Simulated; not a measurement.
# CaInF3: a trial structure relaxed

Where does this trial cell of CaInF3 go when cell and atoms are let free?

Computed with an electronic-structure code (DFT PBE, scalar-relativistic, plane waves, PAW, unless a step's input says otherwise).

## 1. Starting point

It takes space group P6_3/mmc (No. 194, hexagonal). Conventional cell: a = 5.884 Å, b = 5.884 Å, c = 9.884 Å, α = 90.00°, β = 90.00°, γ = 120.00°. Ca (site symmetry -6m2) is surrounded by 12 F at 2.94 to 3.00 Å. Ca (site symmetry -3m) is surrounded by 12 F at 2.94 to 3.00 Å. Around In (site symmetry 3m) lie 6 F at 2.10 Å. F (site symmetry mm2) has 2 In at 2.10 Å and 4 Ca at 2.94 to 3.00 Å in its first shell of neighbours. Around F (site symmetry 2/m) lie 2 In at 2.10 Å and 4 Ca at 2.94 to 3.00 Å.

As a file:

```cif
data_structure
_symmetry_space_group_name_H-M 'P 1'
_symmetry_Int_Tables_number 1
_cell_length_a 5.8836
_cell_length_b 5.8836
_cell_length_c 9.8844
_cell_angle_alpha 90.000
_cell_angle_beta 90.000
_cell_angle_gamma 120.000
_cell_volume 296.32
loop_
_atom_site_label
_atom_site_type_symbol
_atom_site_fract_x
_atom_site_fract_y
_atom_site_fract_z
_atom_site_occupancy
Ca1 Ca 0.66667 0.33333 0.75000 1
Ca2 Ca 0.00000 0.00000 0.00000 1
Ca3 Ca 0.33333 0.66667 0.25000 1
Ca4 Ca 0.00000 0.00000 0.50000 1
In1 In 0.33333 0.66667 0.87500 1
In2 In 0.66667 0.33333 0.12500 1
In3 In 0.66667 0.33333 0.37500 1
In4 In 0.33333 0.66667 0.62500 1
F1 F 0.16667 0.33333 0.75000 1
F2 F 0.66667 0.83333 0.75000 1
F3 F 0.16667 0.83333 0.75000 1
F4 F 0.50000 0.00000 0.00000 1
F5 F 0.00000 0.50000 0.00000 1
F6 F 0.50000 0.50000 0.00000 1
F7 F 0.83333 0.66667 0.25000 1
F8 F 0.33333 0.16667 0.25000 1
F9 F 0.83333 0.16667 0.25000 1
F10 F 0.50000 0.00000 0.50000 1
F11 F 0.00000 0.50000 0.50000 1
F12 F 0.50000 0.50000 0.50000 1
```

The cell is invented: perovskite family, AX3 layers stacked ABCB|A (P6_3/mmc, No. 194). Its size is a rough estimate.

## 2. The guess as it stands, on a coarse mesh

File input.yaml:

```yaml
crystal:
  lattice:
    - [5.88357, 0.0, 0.0]
    - [-2.941785, 5.09532108, 0.0]
    - [0.0, 0.0, 9.8843976]
  atoms:
    - { symbol: Ca, position: [0.66666667, 0.33333333, 0.75] }
    - { symbol: Ca, position: [0.0, 0.0, 0.0] }
    - { symbol: Ca, position: [0.33333333, 0.66666667, 0.25] }
    - { symbol: Ca, position: [0.0, 0.0, 0.5] }
    - { symbol: In, position: [0.33333333, 0.66666667, 0.875] }
    - { symbol: In, position: [0.66666667, 0.33333333, 0.125] }
    - { symbol: In, position: [0.66666667, 0.33333333, 0.375] }
    - { symbol: In, position: [0.33333333, 0.66666667, 0.625] }
    - { symbol: F, position: [0.16666667, 0.33333333, 0.75] }
    - { symbol: F, position: [0.66666667, 0.83333333, 0.75] }
    - { symbol: F, position: [0.16666667, 0.83333333, 0.75] }
    - { symbol: F, position: [0.5, 0.0, 0.0] }
    - { symbol: F, position: [0.0, 0.5, 0.0] }
    - { symbol: F, position: [0.5, 0.5, 0.0] }
    - { symbol: F, position: [0.83333333, 0.66666667, 0.25] }
    - { symbol: F, position: [0.33333333, 0.16666667, 0.25] }
    - { symbol: F, position: [0.83333333, 0.16666667, 0.25] }
    - { symbol: F, position: [0.5, 0.0, 0.5] }
    - { symbol: F, position: [0.0, 0.5, 0.5] }
    - { symbol: F, position: [0.5, 0.5, 0.5] }
basis:
  ecutwfc: 420
kpoints:
  mp_grid: { grid: [3, 3, 2] }
hamiltonian:
  xc: pbe
scf:
  occupations: { method: gaussian, width: 0.1 }
  lower_state_search: "off"
output:
  forces: true
  stress: true
  eigenvalues: true
```

Launch:

```bash
> dft run input.yaml --threads 1 --pin off --max-ram 2560MiB --backend cpu --events-out ev --progress --plain --runs-dir out
```

The log of the run:

```text
[... 38 lines left out ...]
SCF 1 converged in 10 iterations: F = -39359.126936 eV  dr2 = 2.14e-8
SCF converged after 10 iterations
Free energy (F): -39359.126936 eV
Harris-Foulkes:  -39359.126936 eV  (|F-HF|=9.53e-9)
Internal energy: -39359.080710 eV  (E = F + TS)
E sigma→0 (E₀):  -39359.103823 eV
Entropy (-TS):   -0.046226 eV (-2.311 meV/atom)
Fermi energy:    11.361151 eV
--- Per-component energies (eV) ---
  E_band       = -914.664591
  E_kinetic    = 4615.461525
  E_local      = -15126.513109  (includes V_loc(G=0)·N_el)
  E_nonlocal   = 2617.446482
  E_hartree    = 5791.657556
  E_xc         = -2383.532304
  E_vxc        = -2330.548157  (∫ρ·V_xc dr)
  E_paw        = -22467.064522  (= ΣΔE_a)
  E_vpaw       = -2273.860702  (= ΣTr[D̂ρ^β])
  E_aug_tail   = 0.024434  (compensation charges beyond the density's cutoff)
  E_ewald      = -12406.560771
  E_smearing   = -0.046226  (= −TS)
  E_closure    = 0.000000  (closes the sum)
  Σ components = -39359.126936   (vs F -39359.126936, Δ=0.00e0)
--- Forces (eV/Å), atoms counted from 1 ---
  atom   1  Ca     0.00000000     0.00000000     0.00000000
  atom   2  Ca     0.00000000    -0.00000000    -0.00000000
  atom   3  Ca     0.00000000    -0.00000000     0.00000000
  atom   4  Ca     0.00000000    -0.00000000     0.00000000
  atom   5  In     0.00000000     0.00000000     4.17875587
  atom   6  In    -0.00000000    -0.00000000    -4.17875587
  atom   7  In    -0.00000000    -0.00000000     4.17875587
  atom   8  In     0.00000000     0.00000000    -4.17875587
  atom   9  F      0.00000000    -4.53021265     0.00000000
  atom  10  F      3.92327924     2.26510633     0.00000000
  atom  11  F     -3.92327924     2.26510633     0.00000000
  atom  12  F      0.00000000    -0.00000000    -0.00000000
  atom  13  F      0.00000000    -0.00000000     0.00000000
  atom  14  F     -0.00000000     0.00000000     0.00000000
  atom  15  F      0.00000000     4.53021265     0.00000000
  atom  16  F     -3.92327924    -2.26510633     0.00000000
  atom  17  F      3.92327924    -2.26510633     0.00000000
  atom  18  F     -0.00000000     0.00000000     0.00000000
  atom  19  F     -0.00000000     0.00000000    -0.00000000
  atom  20  F     -0.00000000    -0.00000000     0.00000000
  max |Σ_I F_I| component: 4.44e-16 eV/Å
--- Stress (GPa, compression-positive) ---
       25.601950       0.000000       0.000000
        0.000000      25.601950       0.000000
        0.000000       0.000000      33.829622
  P = ⅓ Tr σ = 28.3445 GPa (283.445 kbar)
--- Band table (eV; the first three rows and the last of 6) ---
  k-point 0: bands = ["-32.6396", "-32.6393", "-32.5765", "-32.5765", "-16.2607", "-16.1147", "-15.9690", "-15.8821", "-15.8821", "-15.8674", "-15.8674", "-15.7772", "-15.7191", "-15.7191", "-15.7050", "-15.7050", "-13.6361", "-13.6361", "-13.6336", "-13.6336", "-13.6326", "-13.6086", "-13.5814", "-13.5814", "-13.5780", "-13.5780", "-13.5690", "-13.5419", "-6.2261", "-6.1663", "-5.8263", "-5.8263", "-5.5760", "-5.5760", "-5.5305", "-5.5305", "-5.3703", "-5.3703", "-5.1494", "-5.1494", "-5.1403", "-5.1403", "-4.9899", "-4.9899", "-4.9080", "-4.8643", "-4.8643", "-4.8182", "-0.7101", "-0.5601", "0.4223", "1.0124", "1.5033", "1.5033", "1.5877", "1.5877", "1.8628", "2.1124", "2.4774", "2.5060", "2.5060", "2.5596", "2.5596", "2.7231", "2.7231", "2.8789", "2.8789", "3.1856", "3.2170", "3.2583", "3.2583", "3.3848", "3.4093", "3.4093", "3.4738", "3.4738", "3.5651", "3.7072", "3.7072", "3.7461", "3.9063", "3.9063", "4.1463", "4.1463", "7.4727", "9.6764", "9.8617", "11.2545", "11.2545", "11.2618", "11.2618", "11.3777", "11.9687", "11.9687", "12.0999", "12.0999", "12.4879", "12.4879", "12.5444", "12.5444", "12.7020", "12.7822", "12.8460", "12.8692", "12.8692", "12.9126", "13.0738", "13.1436"]
  k-point 1: bands = ["-32.6394", "-32.6394", "-32.5765", "-32.5765", "-16.2082", "-16.2082", "-15.8750", "-15.8750", "-15.8750", "-15.8750", "-15.8529", "-15.8529", "-15.7118", "-15.7118", "-15.7118", "-15.7118", "-13.6346", "-13.6346", "-13.6346", "-13.6346", "-13.6200", "-13.6200", "-13.5799", "-13.5799", "-13.5799", "-13.5799", "-13.5558", "-13.5558", "-6.1961", "-6.1961", "-5.7407", "-5.7407", "-5.7407", "-5.7407", "-5.4201", "-5.4201", "-5.4201", "-5.4201", "-5.1302", "-5.1302", "-5.1302", "-5.1302", "-4.9325", "-4.9325", "-4.9325", "-4.9325", "-4.8641", "-4.8641", "-0.6503", "-0.6503", "0.7030", "0.7030", "1.5445", "1.5445", "1.5445", "1.5445", "2.0101", "2.0101", "2.4485", "2.4485", "2.4485", "2.4485", "2.8127", "2.8127", "2.9276", "2.9276", "2.9276", "2.9276", "3.2807", "3.2807", "3.3456", "3.3456", "3.3456", "3.3456", "3.5236", "3.5236", "3.5236", "3.5236", "3.6757", "3.6757", "4.0347", "4.0347", "4.0347", "4.0347", "8.2353", "8.2353", "11.0634", "11.0634", "11.5457", "11.5457", "11.5457", "11.5457", "11.6320", "11.6320", "11.6320", "11.6320", "12.5576", "12.5576", "12.5576", "12.5576", "12.7635", "12.7635", "12.7991", "12.7991", "13.0909", "13.0909", "13.0909", "13.0909"]
  k-point 2: bands = ["-32.6394", "-32.6392", "-32.5765", "-32.5765", "-16.2065", "-16.0752", "-16.0356", "-15.9241", "-15.8834", "-15.8725", "-15.8293", "-15.8076", "-15.7641", "-15.7231", "-15.7197", "-15.7164", "-13.6296", "-13.6275", "-13.6211", "-13.6121", "-13.6094", "-13.6063", "-13.5760", "-13.5688", "-13.5647", "-13.5585", "-13.5555", "-13.5476", "-6.2100", "-6.1754", "-5.8177", "-5.7599", "-5.5947", "-5.5756", "-5.5468", "-5.4808", "-5.3537", "-5.3264", "-5.2269", "-5.1753", "-5.1362", "-5.1084", "-5.1017", "-4.9969", "-4.9930", "-4.8873", "-4.8682", "-4.8345", "-0.2886", "-0.0908", "0.5023", "1.1201", "1.2850", "1.6052", "1.6082", "1.7207", "1.9163", "2.2532", "2.2933", "2.4273", "2.4772", "2.4928", "2.6114", "2.6667", "2.6810", "2.9083", "2.9187", "2.9751", "3.0648", "3.0772", "3.1845", "3.2187", "3.2481", "3.2695", "3.3583", "3.3715", "3.4442", "3.4592", "3.5490", "3.5573", "3.6821", "3.6897", "3.8826", "4.1343", "8.6398", "10.1423", "10.5196", "11.3328", "11.4663", "11.6801", "11.7315", "11.7781", "11.9717", "12.0704", "12.2492", "12.2979", "12.3222", "12.5989", "12.6242", "12.6519", "12.7292", "12.7628", "12.8213", "12.8792", "12.8851", "13.0370", "13.1436", "13.2295"]
  k-point 5: bands = ["-32.6393", "-32.6393", "-32.5765", "-32.5765", "-16.1258", "-16.1258", "-16.0001", "-16.0001", "-15.8758", "-15.8758", "-15.8265", "-15.8265", "-15.7570", "-15.7570", "-15.7155", "-15.7155", "-13.6179", "-13.6179", "-13.6097", "-13.6097", "-13.6074", "-13.6074", "-13.5634", "-13.5634", "-13.5573", "-13.5573", "-13.5497", "-13.5497", "-6.1888", "-6.1888", "-5.7590", "-5.7590", "-5.6555", "-5.6555", "-5.4036", "-5.4036", "-5.3365", "-5.3365", "-5.2541", "-5.2541", "-5.1603", "-5.1603", "-5.0729", "-5.0729", "-4.9315", "-4.9315", "-4.8608", "-4.8608", "0.2354", "0.2354", "0.5333", "0.5333", "1.5856", "1.5856", "1.6089", "1.6089", "2.2072", "2.2072", "2.3022", "2.3022", "2.4661", "2.4661", "2.5868", "2.5868", "2.7375", "2.7375", "2.8944", "2.8944", "3.0244", "3.0244", "3.0815", "3.0815", "3.1821", "3.1821", "3.2925", "3.2925", "3.4588", "3.4588", "3.5593", "3.5593", "3.7179", "3.7179", "3.7571", "3.7571", "9.9099", "9.9099", "10.9370", "10.9370", "11.5876", "11.5876", "12.0179", "12.0179", "12.2630", "12.2630", "12.3691", "12.3691", "12.5060", "12.5060", "12.7035", "12.7035", "12.8413", "12.8413", "12.8860", "12.8860", "12.9604", "12.9604", "12.9940", "12.9940"]
```

It took 25 s on 1 thread of Arm Neoverse N1, shared host; peak memory 0.61 GiB.

From the probe: pressure 28.3 GPa, largest force 4.53 eV/Å, gap on this mesh none (metal). A guess like this is first relaxed loosely on the coarse mesh.

[end of part 1 of 4]
